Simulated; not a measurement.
# CsCrBr3 (element-swapped structure): how the settings move a relaxation

Aim: see which settings change the result for CsCrBr3 (element-swapped structure), by how much, and at what cost.

Computed with an electronic-structure code (reference: DFT PBE, plane waves, PAW, scalar-relativistic, collinear spin, unless a step's input says otherwise).

## (1) Starting point

Symmetry: Pm-3m, No. 221, cubic system. The conventional cell has a = 5.507 Å, b = 5.507 Å, c = 5.507 Å, α = 90.00°, β = 90.00°, γ = 90.00°. Cr (site symmetry m-3m) is surrounded by 6 Br at 2.75 Å. Br (site symmetry 4/mmm) is surrounded by 2 Cr at 2.75 Å and 4 Cs at 3.89 Å. Cs (site symmetry m-3m) has 12 Br at 3.89 Å as nearest neighbours.

As a file:

```cif
data_structure
_symmetry_space_group_name_H-M 'P 1'
_symmetry_Int_Tables_number 1
_cell_length_a 5.5070
_cell_length_b 5.5070
_cell_length_c 5.5070
_cell_angle_alpha 90.000
_cell_angle_beta 90.000
_cell_angle_gamma 90.000
_cell_volume 167.01
loop_
_atom_site_label
_atom_site_type_symbol
_atom_site_fract_x
_atom_site_fract_y
_atom_site_fract_z
_atom_site_occupancy
Cr1 Cr 0.00000 0.00000 0.00000 1
Br1 Br 0.50000 0.00000 0.00000 1
Br2 Br 0.00000 0.50000 0.00000 1
Br3 Br 0.00000 0.00000 0.50000 1
Cs1 Cs 0.50000 0.50000 0.50000 1
```

## (2) Reference

input.yaml

```yaml
crystal:
  lattice:
    - [5.50697365, 0.0, 0.0]
    - [0.0, 5.50697365, 0.0]
    - [0.0, 0.0, 5.50697365]
  atoms:
    - { symbol: Cr, position: [0.0, 0.0, 0.0], spin: 3.7 }
    - { symbol: Br, position: [0.5, 0.0, 0.0] }
    - { symbol: Br, position: [0.0, 0.5, 0.0] }
    - { symbol: Br, position: [0.0, 0.0, 0.5] }
    - { symbol: Cs, position: [0.5, 0.5, 0.5] }
kpoints:
  mp_grid: { grid: [3, 3, 3], shift: [0, 0, 0] }
magnetization:
  spin_polarized: true
scf:
  occupations: { method: fermi_dirac }
hamiltonian:
  pseudopotentials: { kind: paw }
  xc: pbe
basis:
  ecutwfc: 420
output:
  forces: true
  stress: true
  eigenvalues: true
  write_density: true
  write_potential: true
  elf: true
  volumetric_format: npy
relax:
  max_steps: 40
  cell: {}
```

Launch:

```bash
> dft run input.yaml --threads 1 --pin off --max-ram 2560MiB --backend cpu --events-out ev --progress --plain --runs-dir out
```

The program printed (excerpt; [...] marks lines left out):

```text
Warning: RAYON_NUM_THREADS=1 ignored (pool sized by the plan → 1); use --threads N
[...]
Pseudopotentials: kind: paw
Pseudopotential: Cr, paw, valence charge 14, recommended cutoff 420 eV (normal), Cr.paw
Pseudopotential: Br, paw, valence charge 7, recommended cutoff 420 eV (normal), Br.paw
Pseudopotential: Cs, paw, valence charge 9, recommended cutoff 420 eV (normal), Cs.paw
Functional definition: PBE
[...]
Crystal: 5 atoms, lattice volume = 167.009 Å³
Basis set: ecut = 420 eV, 3239 PW (Γ), exchange–correlation on 80×80×80 points (8 copies of the dense FFT grid, shifted against one another)
Bands: 29, of which v1, the nominal top of the filled ones, is band 22 counted from 1 (21 counted from 0)
Symmetry: 48 space group operations
[...]
  F+E_penalty+E_count = -17403.78646305 eV   max|allowed force component| = 1.041e-29 eV/Å   (the final SCF, on the basis selected at the relaxed cell)
  cell:  # Å, volume = 154.2221 Å³
    - [5.362683544601315, -1.925929944387235e-34, -3.851859888774472e-34]
    - [-4.49383653690355e-34, 5.362683544601315, -1.4444474582904269e-34]
    - [-3.851859888774472e-34, -1.4444474582904269e-34, 5.362683544601315]
  atoms:
    - { symbol: Cr, position: [9.186127097697615e-34, -6.994513018582777e-36, 2.9143804243971997e-35] }
    - { symbol: Br, position: [0.49999999999999994, 1.2706698650368453e-34, -2.914380424397716e-35] }
    - { symbol: Br, position: [-2.7628326423300694e-34, 0.49999999999999994, 1.1657521697590097e-35] }
    - { symbol: Br, position: [-4.04516002906214e-34, -8.276840405289327e-35, 0.49999999999999994] }
    - { symbol: Cs, position: [0.49999999999999994, 0.49999999999999994, 0.49999999999999994] }
```

It took 15 s on 1 thread of an Arm CPU, shared host; peak memory 0.42 GiB.

(Part 1 of 4 ends here.)
